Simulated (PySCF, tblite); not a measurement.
**C₂H₅BF₂O: geometry, infrared bands, NMR shifts and spin-spin couplings**

Aim: predict the infrared bands, NMR shifts and spin-spin couplings of C₂H₅BF₂O (`CB(F)OCF`).

Programs: tblite 0.8.0 and PySCF 2.14.0, with density-fitted response routines of our own. Each step states its level of theory. These are calculated values for one molecule in the gas phase, unless marked as measured. Atoms count from 0, in the outputs and in this text.

## 1. The molecule as given

11 atoms, charge 0, multiplicity 1; geometry from: force field or distance geometry start.

Bonds of the start (Å): C0–B1 1.60, B1–F2 1.43, B1–O3 1.46, O3–C4 1.39, C4–F5 1.39, C0–H6 1.12, C0–H7 1.11, C0–H8 1.12, C4–H9 1.11, C4–H10 1.13.

## 2. Geometry optimisation with GFN2-xTB

What the job is given:

```
{"job": {"kind": "relax", "xc": "GFN2-xTB", "basis": "xTB"}, "charge": 0, "multiplicity": 1}
C      1.813500     0.132400     0.357600
B      0.367200     0.109900    -0.331600
F     -0.219200     1.407600    -0.487200
O     -0.568600    -0.994000    -0.151500
C     -1.753500    -0.453800     0.340300
F     -1.465700     0.181500     1.545700
H      2.589300    -0.171500    -0.384100
H      1.877500    -0.519800     1.253600
H      2.055600     1.166500     0.709400
H     -2.538100    -1.218400     0.537700
H     -2.152600     0.362200    -0.336000
```

On the command line:

```console
OMP_NUM_THREADS=1 python probes_run.py task.json out
```

The driver reads the jobs from task.json and runs them one after another.

Standard output:

```text
step      E/eV     max force
  0    -589.18049    2.639
  1    -589.46905    1.636
  2    -589.64188    1.602
  3    -589.68528    0.596
  4    -589.71890    0.478
  5    -589.74408    0.758
  6    -589.77839    0.802
  7    -589.81064    0.668
  8    -589.85020    0.641
  9    -589.89326    0.714
 10    -589.93839    0.563
 11    -589.97305    0.427
 12    -589.99803    0.466
 13    -590.02130    0.586
 14    -590.04221    0.477
 15    -590.05628    0.270
 16    -590.06483    0.206
 17    -590.07130    0.263
 18    -590.07862    0.366
 19    -590.08676    0.230
 20    -590.09623    0.223
 21    -590.10298    0.296
 22    -590.11450    0.358
 23    -590.12607    0.278
 24    -590.13333    0.197
 25    -590.13639    0.217
 26    -590.13970    0.193
 27    -590.14164    0.140
 28    -590.14342    0.084
 29    -590.14453    0.093
 30    -590.14594    0.102
 31    -590.14749    0.100
 32    -590.14935    0.092
 33    -590.15076    0.079
 34    -590.15148    0.067
 35    -590.15184    0.045
 36    -590.15217    0.050
 37    -590.15248    0.045
 38    -590.15278    0.049
 39    -590.15308    0.053
 40    -590.15340    0.043
 41    -590.15368    0.040
 42    -590.15385    0.034
 43    -590.15395    0.027
 44    -590.15404    0.023
 45    -590.15411    0.017
 46    -590.15414    0.011
 47    -590.15415    0.008
```

Along the way: (not every step is listed)

```
step  energy from step 0 (eV)  largest force (eV/Å)
   0                   0.0000                2.6394
   1                  -0.2886                1.6363
   2                  -0.4614                1.6023
   3                  -0.5048                0.5963
   4                  -0.5384                0.4783
   5                  -0.5636                0.7576
   6                  -0.5979                0.8017
   7                  -0.6302                0.6678
   8                  -0.6697                0.6407
  11                  -0.7926                0.4268
  14                  -0.8617                0.4773
  17                  -0.8908                0.2632
  20                  -0.9157                0.2234
  23                  -0.9456                0.2780
  26                  -0.9592                0.1926
  29                  -0.9640                0.0931
  32                  -0.9689                0.0920
  35                  -0.9714                0.0452
  38                  -0.9723                0.0488
  41                  -0.9732                0.0400
  42                  -0.9734                0.0340
  43                  -0.9735                0.0270
  44                  -0.9736                0.0233
  45                  -0.9736                0.0166
  46                  -0.9737                0.0114
  47                  -0.9737                0.0082
```

Distances of close pairs at the start and the end, largest changes first:

```
  bond  before (Å)  after (Å)  change (Å)
 B1–O3       1.458      1.343      -0.115
 B1–F2       1.433      1.339      -0.093
C4–H10       1.132      1.099      -0.034
 C0–H8       1.119      1.087      -0.032
 C4–F5       1.393      1.365      -0.028
 C0–H6       1.115      1.088      -0.028
 C0–H7       1.110      1.084      -0.026
 C0–B1       1.602      1.576      -0.026
```

The end geometry stands in the next job.

## 3. Harmonic vibrations with GFN2-xTB

What the job is given:

```
{"job": {"kind": "ir", "xc": "GFN2-xTB", "basis": "xTB"}, "charge": 0, "multiplicity": 1}
C      1.939000     0.123804     0.297446
B      0.395851     0.308893     0.033389
F     -0.040729     1.295760    -0.759961
O     -0.508383    -0.538303     0.552231
C     -1.877342    -0.411214     0.416620
F     -2.394889     0.094170     1.574046
H      2.449279    -0.175966    -0.615273
H      2.134004    -0.627918     1.053813
H      2.392949     1.059832     0.613052
H     -2.319376    -1.406664     0.276119
H     -2.164940     0.280277    -0.387606
```

Standard output:

```text
mode    cm-1     km/mol
  1      31.6      4.15
  2      58.3      1.51
  3     115.7      2.96
  4     206.7     10.37
  5     288.8      5.49
  6     408.6     14.29
  7     486.3     21.89
  8     528.4     17.29
  9     751.3     15.61
 10     866.8     17.38
 11     872.6     98.65
 12    1018.9    188.64
 13    1063.7     32.03
 14    1083.8     23.14
 15    1209.3    323.32
 16    1227.1    131.35
 17    1275.5    457.52
 18    1337.7     45.03
 19    1380.3     56.46
 20    1429.8      2.78
 21    1469.7      4.12
 22    1473.3      1.70
 23    2906.6     26.29
 24    2917.2     26.55
 25    3030.3     12.84
 26    3046.3      7.60
 27    3079.5     13.90
```

Which atoms move in the most intense modes:

```
cm⁻¹  km/mol                               atoms
 873    98.7  H6 36 %, B1 20 %, C0 18 %, H8 13 %
1019   188.6                    C4 57 %, F5 37 %
1064    32.0  C4 39 %, O3 21 %, B1 14 %, H9 14 %
1209   323.3           B1 57 %, H9 15 %, F2 14 %
1227   131.3          H9 40 %, H10 26 %, B1 22 %
1276   457.5          B1 42 %, O3 26 %, H10 23 %
1338    45.0                   H10 38 %, H9 37 %
1380    56.5  H6 28 %, H8 28 %, H7 24 %, C0 20 %
```

## 4. Nuclear shieldings: PBE0/pcSseg-1

Same as in step 3 but for these lines:

```diff
@@ -1,2 +1,2 @@
-{"job": {"kind": "ir", "xc": "GFN2-xTB", "basis": "xTB"}, "charge": 0, "multiplicity": 1}
+{"job": {"kind": "nmr", "xc": "PBE0", "basis": "pcSseg-1"}, "charge": 0, "multiplicity": 1}
 C      1.939000     0.123804     0.297446
```

With the program's defaults for keys left out, this is: GIAO PBE0/pcSseg-1 NMR shielding, non-relativistic, gas phase.

Standard output:

```text
coarse grid: 9616 points
cycle   1  E = -378.4956693982  dE =  6.980e-01  |g| = 8.300e-01  |ddm| = 2.711e+00
cycle   2  E = -378.4127187211  dE =  8.295e-02  |g| = 1.119e+00  |ddm| = 9.830e-01
cycle   3  E = -378.6114313679  dE = -1.987e-01  |g| = 6.444e-02  |ddm| = 5.685e-01
cycle   4  E = -378.6120844139  dE = -6.530e-04  |g| = 3.179e-02  |ddm| = 5.391e-02
cycle   5  E = -378.6122875792  dE = -2.032e-04  |g| = 7.077e-03  |ddm| = 2.032e-02
cycle   6  E = -378.6122939483  dE = -6.369e-06  |g| = 3.165e-03  |ddm| = 5.153e-03
cycle   7  E = -378.6122956888  dE = -1.741e-06  |g| = 1.887e-04  |ddm| = 1.656e-03
final grid: 94904 points
cycle   8  E = -378.6657455003  dE = -3.729e-05  |g| = 9.359e-03  |ddm| = 1.717e-02
cycle   9  E = -378.6657326652  dE =  1.284e-05  |g| = 1.288e-02  |ddm| = 1.105e-02
cycle  10  E = -378.6657615933  dE = -2.893e-05  |g| = 1.250e-03  |ddm| = 6.508e-03
cycle  11  E = -378.6657619100  dE = -3.166e-07  |g| = 2.127e-04  |ddm| = 8.706e-04
cycle  12  E = -378.6657619158  dE = -5.836e-09  |g| = 1.108e-04  |ddm| = 1.664e-04
cycle  13  E = -378.6657619174  dE = -1.637e-09  |g| = 1.838e-05  |ddm| = 5.583e-05
cycle  14  E = -378.6657619175  dE = -6.753e-11  |g| = 3.835e-06  |ddm| = 1.398e-05
converged SCF energy = -378.6657619175

GIAO shielding tensors (ppm)
atom      isotropic    diamagn.    paramagn.     s11        s22        s33       span
  0 C      188.925     254.728     -65.802    183.392    184.853    198.531     15.140
  1 B       70.311     194.459    -124.149     42.612     81.816     86.503     43.891
  2 F      260.969     471.457    -210.489     81.409    275.303    426.195    344.786
  3 O      161.764     395.125    -233.361     27.343    150.767    307.183    279.840
  4 C       87.569     238.032    -150.464     63.282     80.780    118.644     55.361
  5 F      336.541     470.559    -134.018    220.392    347.964    441.266    220.874
  6 H       31.227      30.288       0.939     27.498     28.331     37.853     10.356
  7 H       31.285      31.094       0.192     26.763     29.569     37.525     10.762
  8 H       31.247      29.751       1.496     27.330     28.680     37.729     10.399
  9 H       25.951      26.874      -0.922     21.549     26.024     30.280      8.731
 10 H       25.331      28.267      -2.936     21.335     26.873     27.784      6.449
```

It took 9.2 s on 1 thread of Intel Xeon 6975P-C, shared host; peak memory 0.6 GiB.

The references, computed at this level on geometries of the same kind, shield at (ppm): ¹H TMS 31.72, ¹³C TMS 186.9, ¹⁹F CFCl3 170.9, ¹⁷O H2O 336.1, ¹¹B BF3·OEt2 100.1. Their shielding less the atom's gives the shift. The references are single molecules in the gas phase, so shifts against H2O, NH3, PH3, H3PO4 or CFCl3 are not on the usual liquid scales and can be off by tens of ppm. Atoms listed in one row are averaged.

```
     atoms                               environment  σ (ppm)  δ (ppm)  δ scaled to CDCl3
        C4                 sp3 CH2 bonded to F and O     87.6     99.4               95.1
        C0                 methyl carbon bonded to B    188.9     -2.0               -3.9
   H9, H10  hydrogen on an sp3 CH2 bonded to F and O    25.64     6.08               5.83
H6, H7, H8   hydrogen on a methyl carbon bonded to B    31.25     0.46               0.54
        B1                   boron bonded to C, F, O     70.3     29.8                  –
        F2                      fluorine bonded to B    261.0    -90.0                  –
        F5                 fluorine on an sp3 carbon    336.5   -165.6                  –
        O3                     oxygen bonded to C, B    161.8    174.3                  –
```

The scaled column applies a straight-line fit of computed shieldings to shifts measured in CDCl3, and one for carbons that bear F (root-mean-square error 0.16 ppm for H, 1.9 ppm for C).

The run also stored atomic charges by several schemes (e):

```
atoms  Mulliken    IAO  Hirshfeld  ESP fit
   C0     -0.55  -0.61      -0.20    -0.85
   B1      0.64   0.63       0.30     0.87
   F2     -0.32  -0.34      -0.15    -0.34
   O3     -0.47  -0.39      -0.17    -0.47
   C4      0.39   0.23       0.10     0.29
   F5     -0.32  -0.32      -0.12    -0.23
```

Mayer bond orders: C0–B1 1.04, B1–F2 1.07, B1–O3 1.17, O3–C4 0.94, C4–F5 0.93.

## 5. J couplings: B3LYP/pcJ-1

Same as in step 4 but for these lines:

```diff
@@ -1,2 +1,2 @@
-{"job": {"kind": "nmr", "xc": "PBE0", "basis": "pcSseg-1"}, "charge": 0, "multiplicity": 1}
+{"job": {"kind": "j", "xc": "B3LYP", "basis": "pcJ-1"}, "charge": 0, "multiplicity": 1}
 C      1.939000     0.123804     0.297446
```

Method: B3LYP/pcJ-1 indirect spin-spin coupling, non-relativistic, gas phase.

Standard output:

```text
coarse grid: 9616 points
cycle   1  E = -378.9233355101  dE =  6.536e-01  |g| = 9.217e-01  |ddm| = 2.560e+00
cycle   2  E = -378.7790555442  dE =  1.443e-01  |g| = 1.346e+00  |ddm| = 1.144e+00
cycle   3  E = -379.0605172809  dE = -2.815e-01  |g| = 8.699e-02  |ddm| = 6.913e-01
cycle   4  E = -379.0615727526  dE = -1.055e-03  |g| = 4.968e-02  |ddm| = 7.316e-02
cycle   5  E = -379.0620323958  dE = -4.596e-04  |g| = 1.109e-02  |ddm| = 2.888e-02
cycle   6  E = -379.0620486985  dE = -1.630e-05  |g| = 4.052e-03  |ddm| = 7.360e-03
cycle   7  E = -379.0620515171  dE = -2.819e-06  |g| = 2.887e-04  |ddm| = 2.132e-03
final grid: 94904 points
cycle   8  E = -379.1167872026  dE = -1.743e-04  |g| = 6.831e-03  |ddm| = 1.451e-02
cycle   9  E = -379.1167824144  dE =  4.788e-06  |g| = 8.501e-03  |ddm| = 7.628e-03
cycle  10  E = -379.1167951757  dE = -1.276e-05  |g| = 9.162e-04  |ddm| = 4.406e-03
cycle  11  E = -379.1167952433  dE = -6.760e-08  |g| = 5.705e-04  |ddm| = 7.779e-04
cycle  12  E = -379.1167953016  dE = -5.832e-08  |g| = 7.175e-05  |ddm| = 3.222e-04
cycle  13  E = -379.1167953023  dE = -6.605e-10  |g| = 2.554e-05  |ddm| = 4.452e-05
converged SCF energy = -379.1167953023

Indirect spin-spin couplings (Hz)
  i      j    bonds     total        FC       PSO       DSO        SD
  0 C    1 B    1     81.782    82.678    -1.579     0.318     0.365
  0 C    2 F    2     32.027    37.758    -6.188    -0.106     0.563
  0 C    3 O    2    -14.073   -14.410     0.345    -0.008         -
  0 C    4 C    3      1.857     1.822     0.110    -0.075         -
  0 C    5 F    4     -0.161    -0.004    -0.023    -0.193     0.060
  0 C    6 H    1    122.939   120.564     1.783     0.592         -
  0 C    7 H    1    130.355   128.228     1.539     0.588         -
  0 C    8 H    1    124.546   122.242     1.714     0.590         -
  0 C    9 H    4     -0.185    -0.175     0.276    -0.286         -
  1 B    2 F    1   -155.670  -107.976   -48.650     0.956    -0.000
  1 B    3 O    1     -7.263   -11.999     5.205    -0.198    -0.271
  1 B    4 C    2     -1.413    -1.382     0.017    -0.055     0.007
  1 B    5 F    3     -1.650    -0.901    -0.228    -0.277    -0.244
  1 B    6 H    2     -6.310    -6.446    -0.093     0.083     0.147
  1 B    7 H    2     -6.153    -5.979    -0.277     0.041     0.062
  1 B    8 H    2     -7.039    -7.085    -0.142     0.069     0.119
  1 B    9 H    3      5.547     5.509     0.675    -0.650     0.013
  1 B   10 H    3      3.398     3.658    -0.264     0.048    -0.043
  2 F    3 O    2     32.843     4.687    29.406     0.074    -1.325
  2 F    4 C    3     13.450    15.425    -1.965     0.081    -0.091
  2 F    5 F    4     -7.207    -0.021    -6.817    -0.521     0.151
  2 F    6 H    3     -1.071    -0.975     0.123    -0.514     0.295
  2 F    7 H    3     28.245    29.591     0.430    -1.791     0.016
  2 F    8 H    3     -0.549     0.201    -0.535    -0.287     0.072
  2 F    9 H    4     -0.972     0.099     0.367    -1.343    -0.095
  2 F   10 H    4     -0.978    -0.210    -1.798     1.526    -0.496
  3 O    4 C    1     20.050    18.258     1.949    -0.157         -
  3 O    5 F    2    -33.942   -18.789    -9.229     0.032    -5.957
  3 O    6 H    3     -1.434    -1.460    -0.083     0.110         -
  3 O    7 H    3     -1.496    -1.597     0.200    -0.099         -
  3 O    8 H    3     -4.134    -4.177    -0.111     0.154         -
  3 O    9 H    2    -13.369   -13.493     0.064     0.060         -
  3 O   10 H    2     -0.794    -0.926     0.018     0.114         -
  4 C    5 F    1   -271.798  -292.389     2.865     0.805    16.922
  4 C    6 H    4     -0.262    -0.238     0.255    -0.279         -
  4 C    7 H    4      0.245     0.263     0.240    -0.257         -
  4 C    8 H    4      1.204     1.233     0.272    -0.302         -
  4 C    9 H    1    180.754   180.281    -0.698     1.171         -
  4 C   10 H    1    174.661   174.161    -0.749     1.249         -
  5 F    6 H    5      1.124     0.941     1.169    -1.060     0.074
  5 F    8 H    5      1.316     1.270     0.704    -0.630    -0.028
  5 F    9 H    2     55.179    56.097     4.039    -1.220    -3.736
  5 F   10 H    2     56.043    57.044     3.718    -1.038    -3.681
  6 H    7 H    2    -15.452   -15.603     2.857    -2.706         -
  6 H    8 H    2    -19.197   -19.371     2.740    -2.566         -
  6 H    9 H    5      0.387     0.465     0.825    -0.903         -
  7 H    8 H    2    -13.821   -13.964     2.898    -2.756         -
  8 H   10 H    5     -0.177    -0.068     0.952    -1.061         -
  9 H   10 H    2     -1.689    -1.805     2.234    -2.118         -
```

It took 20 s on 1 thread of Intel Xeon 6975P-C, shared host; peak memory 0.84 GiB.

A choice of the couplings up to four bonds, sorted by the number of bonds, with means over like pairs; isotopes 11B, 13C, 19F, 1H, 17O:

```
  pair  bonds  J (Hz)  Fermi contact (Hz)  dihedral (°)
 C4–F5      1  -271.8              -292.4             –
 C4–H9      1   177.7               177.2             –
 B1–F2      1  -155.7              -108.0             –
 C0–H6      1   125.9               123.7             –
 C0–B1      1    81.8                82.7             –
 O3–C4      1    20.1                18.3             –
 B1–O3      1    -7.3               -12.0             –
 F5–H9      2    55.6                56.6             –
 O3–F5      2   -33.9               -18.8             –
 F2–O3      2    32.8                 4.7             –
 C0–F2      2    32.0                37.8             –
 H6–H7      2   -16.2               -16.3             –
 C0–O3      2   -14.1               -14.4             –
 O3–H9      2    -7.1                -7.2             –
 B1–H6      2    -6.5                -6.5             –
H9–H10      2    -1.7                -1.8             –
 F2–C4      3    13.4                15.4            -5
 F2–H6      3     8.9                 9.6             –
 B1–H9      3     4.5                 4.6             –
 O3–H6      3    -2.4                -2.4             –
 C0–C4      3     1.9                 1.8           177
 B1–F5      3    -1.6                -0.9          -102
 F2–F5      4    -7.2                 0.0             –
```

The spin-dipole term was solved for some atoms only; pairs without it lack that part.

The response was solved for the nuclei of B, C, F, H alone, so couplings that need other nuclei can be missing.

Quadrupole couplings from the field gradients of the same density:

```
atom  isotope  eQq/h (MHz)     η
  O3      17O       -9.011  0.20
  B1      11B        3.210  0.80
```

Shifts (PBE0/pcSseg-1, scaled to CDCl3) and these couplings together give the proton spectrum at 600 MHz below. H–H couplings in it are scaled by factors fitted to measured ones, so they differ from the table. Couplings to quadrupolar nuclei are left out.

¹H NMR δ 5.83 (dd, J = 55.6, 1.0 Hz, 2H), 0.54 (d, J = 8.9 Hz, 3H). The letters are first-order; like nuclei with unlike couplings give more lines.

## 6. Results

| quantity | value |
| --- | --- |
| strongest single infrared mode (GFN2-xTB) | 1276 cm⁻¹, 458 km/mol |
| zero-point energy (GFN2-xTB) | 48.0 kcal/mol |
| ¹³C shifts against TMS (PBE0/pcSseg-1) | 99.4, -2.0 ppm |
| ¹H shifts against TMS (PBE0/pcSseg-1, means over atoms taken as alike) | 6.08, 0.46 ppm |
| ¹¹B shifts against BF3·OEt2 (PBE0/pcSseg-1) | 29.8 ppm |
| ¹⁹F shifts against CFCl3 (PBE0/pcSseg-1) | -90.0, -165.6 ppm |
| ¹⁷O shifts against H2O (PBE0/pcSseg-1) | 174.3 ppm |
| largest coupling of the table (B3LYP/pcJ-1) | ¹J(C,F) C4–F5, -271.8 Hz |

**Reading.** Over 47 steps the energy fell by 0.974 eV; of the close pairs, B1–O3 changed most, 1.458 to 1.343 Å. All 27 modes are real, so the xTB geometry is a minimum. The strongest single mode, at 1276 cm⁻¹, has its largest shares on B1, O3 and H10 (the list is cut at 3 atoms). GFN2-xTB is a fitted tight-binding method: band positions and strengths are rough. Its intensities can rank the bands wrongly. The most deshielded hydrogen is H9, H10 (mean) (hydrogen on an sp3 CH2 bonded to F and O), at 6.08 ppm: its carbon carries F and O, an electronegative neighbour. At PBE0/pcSseg-1: Shielding is most anisotropic at F2 (span 345 ppm, paramagnetic term -210 ppm). In the run at B3LYP/pcJ-1, the largest coupling of the table is C4–F5, -271.8 Hz, of which the Fermi-contact term gives -292.4 Hz. Couplings across rotatable bonds belong to this one conformer; where others are populated, the observed values are averages. Density functionals describe couplings to fluorine poorly, F–F couplings above all, so those rows are rough.
